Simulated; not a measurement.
**SbH3 (stibine) at RPA@PBE/STO-3G**

Aim: the electronic atomisation energy of SbH3 (stibine) at RPA@PBE/STO-3G, from 3 runs. 

The calculation is run with an electronic-structure code.

27 further runs of the same task are left out: 27 set aside as unsound or not needed.

## Step 1: The system as given

SbH3 has 4 atoms, charge 0, and is taken as a singlet. SMILES: `[SbH3]`. The shape is that of a PBE0-D4/def2-TZVP optimisation.

Bond lengths: Sb1–H2 1.707 Å, Sb1–H3 1.707 Å, Sb1–H4 1.707 Å. Angles: H2–Sb1–H3 91.4°, H2–Sb1–H4 91.4°, H3–Sb1–H4 91.4°.

## Step 2: The energy at RPA@PBE/STO-3G

File run.yaml:

```yaml
crystal:
  periodic: [false, false, false]
  atoms:
    - {symbol: Sb, position_ang: [0.456300, -0.309800, -0.464500]}
    - {symbol: H, position_ang: [0.843900, 0.072200, 1.153900]}
    - {symbol: H, position_ang: [-1.039100, -0.984400, 0.008900]}
    - {symbol: H, position_ang: [-0.261000, 1.221900, -0.698300]}
basis:
  gaussian:
    orbitals: STO-3G
hamiltonian:
  xc: {name: PBE}
correlation:
  method: rpa
  frozen_orbitals: {H: 0, Sb: 18}
accuracy: high
```

Launch:

```
$ dft run run.yaml --threads 1 --pin off --max-ram 2610MiB --events-out events.jsonl --progress --plain --runs-dir runs
```

What it wrote:

```text
Warning: RAYON_NUM_THREADS=1 ignored (pool sized by the plan → 1); use --threads N
Functional definition: PBE
  name "PBE"
  parameter kappa = 0.804
  parameter beta = 0.06672455060314922
  exchange = pbe_x(kappa = kappa, mu = beta*pi^2/3)
  correlation = pbe_c(beta = beta)
334 factors; integrals over basis functions are off by at most 6.0e-9 eV
mean field evaluation 1: about -170195.7926 eV, gradient 3.6e0 eV
mean field evaluation 2: about -170195.7276 eV, gradient 3.5e0 eV
mean field evaluation 4: about -170195.7839 eV, gradient 4.2e-1 eV
mean field evaluation 8: about -170195.7836 eV, gradient 1.4e-4 eV
mean field -170195.78358305 eV, -6254.5796838317 hartree, gradient 2.3e-8 eV, S^2 0.000000; 0 other end points of the search recorded, 0 dependent functions left out
18 core orbitals not correlated: weight in the atoms' cores, before any rotation towards them, 1.000 or more for the frozen orbitals, at most 0.000 for the correlated occupied ones
reference -170154.73167223 eV, -6253.0710539348 hartree; 9, 9 occupied and 3, 3 virtual orbitals, 334 factors
Total energy: -170157.40931686 eV, -6253.1694555600 hartree
```

It took 1.7 s on 1 thread of Arm Neoverse V1, shared host; peak memory 0.095 GiB.

## Step 3: The H atom

File molecule.yaml:

```yaml
basis:
  gaussian: {orbitals: STO-3G}
crystal:
  periodic: [false, false, false]
  atoms:
    - symbol: H
      position_ang: [0.000000, 0.000000, 0.000000]
correlation: {method: rpa, frozen_orbitals: {H: 0}}
accuracy: high
total_charge: 0
hamiltonian: {xc: pbe}
magnetization: {spin_polarized: true, initial_magnetization: 1}
```

Launch:

```
$ dft run molecule.yaml --threads 1 --pin off --max-ram 2610MiB --events-out events.jsonl --progress --plain --runs-dir runs
```

What it wrote:

```text
Warning: RAYON_NUM_THREADS=1 ignored (pool sized by the plan → 1); use --threads N
Functional definition: PBE
  name "PBE"
  parameter kappa = 0.804
  parameter beta = 0.06672455060314922
  exchange = pbe_x(kappa = kappa, mu = beta*pi^2/3)
  correlation = pbe_c(beta = beta)
1 factors; integrals over basis functions are off by at most 4.6e-10 eV
mean field evaluation 1: about -12.6363 eV, gradient 0.0e0 eV
mean field evaluation 2: about -12.6363 eV, gradient 0.0e0 eV
mean field -12.63630448 eV, -0.4643756244 hartree, gradient 0.0e0 eV, S^2 0.750000; 0 other end points of the search recorded, 0 dependent functions left out
reference -12.69633895 eV, -0.4665818504 hartree; 1, 0 occupied and 0, 1 virtual orbitals, 1 factors
Total energy: -12.69633895 eV, -0.4665818504 hartree
```

Run time: 0.08 s. Hardware: 1 thread of Arm Neoverse V1, shared host.

## Step 4: The Sb atom at the same level

File input.yaml:

```yaml
crystal:
  periodic: [false, false, false]
  atoms:
    - symbol: Sb
      position_ang: [0.000000, 0.000000, 0.000000]
basis:
  gaussian: {orbitals: STO-3G}
magnetization: {spin_polarized: true, initial_magnetization: 3}
hamiltonian: {xc: pbe}
correlation: {method: rpa, frozen_orbitals: {Sb: 18}}
accuracy: high
```

Launch:

```
$ dft run input.yaml --threads 1 --pin off --max-ram 2610MiB --events-out events.jsonl --progress --plain --runs-dir runs
```

What it wrote:

```text
Warning: RAYON_NUM_THREADS=1 ignored (pool sized by the plan → 1); use --threads N
Functional definition: PBE
  name "PBE"
  parameter kappa = 0.804
  parameter beta = 0.06672455060314922
  exchange = pbe_x(kappa = kappa, mu = beta*pi^2/3)
  correlation = pbe_c(beta = beta)
251 factors; integrals over basis functions are off by at most 4.1e-9 eV
mean field evaluation 1: about -170145.7815 eV, gradient 5.3e-2 eV
mean field evaluation 2: about -170145.7801 eV, gradient 5.1e-2 eV
mean field evaluation 4: about -170145.7801 eV, gradient 1.4e-6 eV
mean field evaluation 8: about -170145.7801 eV, gradient 3.3e-9 eV
mean field -170145.78008313 eV, -6252.7420891031 hartree, gradient 3.3e-9 eV, S^2 3.750000; 0 other end points of the search recorded, 0 dependent functions left out
18 core orbitals not correlated: weight in the atoms' cores, before any rotation towards them, 1.000 or more for the frozen orbitals, at most 0.000 for the correlated occupied ones
reference -170108.20488987 eV, -6251.3612262200 hartree; 9, 6 occupied and 0, 3 virtual orbitals, 251 factors
Total energy: -170108.72555053 eV, -6251.3803601466 hartree
```

Run time: 1.1 s. Hardware: 1 thread of Arm Neoverse V1, shared host; peak memory 0.1 GiB.

## Step 5: Summary of results

Level: RPA@PBE/STO-3G, 18 core orbitals frozen.

```
                                  quantity           value
                    molecule: total energy  -6253.16946 Eh
molecule: RPA correlation energy (valence)       -98.4 mEh
                      H atom: total energy     -0.46658 Eh
            H atom: RPA correlation energy         0.0 mEh
 H atom: ⟨S²⟩ of the reference determinant           0.750
                     Sb atom: total energy  -6251.38036 Eh
 Sb atom: RPA correlation energy (valence)       -19.1 mEh
Sb atom: ⟨S²⟩ of the reference determinant           3.750
             electronic atomisation energy       10.595 eV
```

In words: Taking the molecule apart into free atoms costs 10.59 eV (1022 kJ/mol), before zero-point energy and without spin-orbit coupling. In a minimal basis such a difference can be off by several eV, whatever the method. Relativity is left out (molecule) although the molecule holds a heavy atom. Relativity is left out (Sb atom) although the molecule holds a heavy atom.
